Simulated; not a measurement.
# Ge4Rh2Au3: one candidate of a structure search, part 3 of 4

The task: take a trial cell of Ge4Rh2Au3 to zero force and stress.

DFT PBE, scalar-relativistic, plane waves, PAW. Earlier steps stand in the parts before.

## 5. Spin check on a coarse mesh

input.yaml reads:

```yaml
crystal:
  lattice:
    - [5.512319576, 0.0, 0.0]
    - [-2.756159788, 4.7738087866, 0.0]
    - [0.0, 0.0, 7.2821534369]
  atoms:
    - { symbol: Ge, position: [0.0, 0.0, 0.0705693777] }
    - { symbol: Ge, position: [0.5, 0.0, 0.4526802596] }
    - { symbol: Ge, position: [0.0, 0.5, 0.4526802596] }
    - { symbol: Ge, position: [0.5, 0.5, 0.4526802596] }
    - { symbol: Rh, position: [0.0, 0.0, 0.3855383497], spin: 1.0 }
    - { symbol: Rh, position: [0.0, 0.0, 0.7573904246], spin: 1.0 }
    - { symbol: Au, position: [0.5, 0.0, 0.8196406697] }
    - { symbol: Au, position: [0.0, 0.5, 0.8196406697] }
    - { symbol: Au, position: [0.5, 0.5, 0.8196406697] }
basis:
  ecutwfc: 420
kpoints:
  mp_grid: { grid: [6, 6, 4] }
hamiltonian:
  xc: pbe
scf:
  occupations: { method: gaussian, width: 0.1 }
  lower_state_search: "off"
output:
  forces: true
  stress: true
  eigenvalues: true
  populations: true
magnetization:
  spin_polarized: true
```

Command:

```console
dft run input.yaml --threads 1 --pin off --max-ram 2560MiB --backend cpu --events-out ev --progress --plain --runs-dir out
```

The log of the run, shortened:

```text
[...]
SCF converged after 21 iterations
Magnetization: 0.0000 μB (73.5000 up, 73.5000 down)
Absolute magnetization: 0.0000 μB (∫|ρ↑−ρ↓|, with the PAW one-centre terms)
Spin contamination: 0.0000 ħ² per cell (⟨S²⟩ above its minimum at these occupations)
[...]
Free energy (F): -69432.074099 eV
[...]
E sigma→0 (E₀):  -69432.051438 eV
Entropy (-TS):   -0.045322 eV (-5.036 meV/atom)
Fermi energy:    12.159063 eV
[...]
--- Band table (eV; the first three rows and the last of 42) ---
[...]
--- Löwdin populations: 9 sites ---
  site symbol       q [e]    m [muB]
     0     Ge     14.0808     0.0000
     1     Ge     14.0416     0.0000
     2     Ge     14.0416     0.0000
     3     Ge     14.0416     0.0000
     4     Rh     16.8918     0.0000
     5     Rh     17.1293     0.0000
     6     Au     18.6937     0.0000
     7     Au     18.6937     0.0000
     8     Au     18.6937     0.0000
  spilling = 0.004708 (of n_electrons = 147.000000)
```

Run time: 1.8 min. Hardware: 1 thread of Intel Xeon at 2.60GHz (Ice Lake), shared host; peak memory 0.86 GiB.

Site by site:

| atom | Löwdin electrons |
| --- | --- |
| Ge1 | 14.08 |
| Ge2 | 14.04 |
| Ge3 | 14.04 |
| Ge4 | 14.04 |
| Rh5 | 16.89 |
| Rh6 | 17.13 |
| Au7 | 18.69 |
| Au8 | 18.69 |
| Au9 | 18.69 |

The Löwdin counts miss 0.69 of the 147 electrons, which the atomic orbitals do not span, so they are no charges.

The same cell is solved with trial moments on Rh. The largest site moment that stays is 0.00 μB and the cell's total 0.00 μB. The workflow keeps spin only above 0.25 μB on a site, so the next run goes without spin.

(Continued in part 4 of 4.)
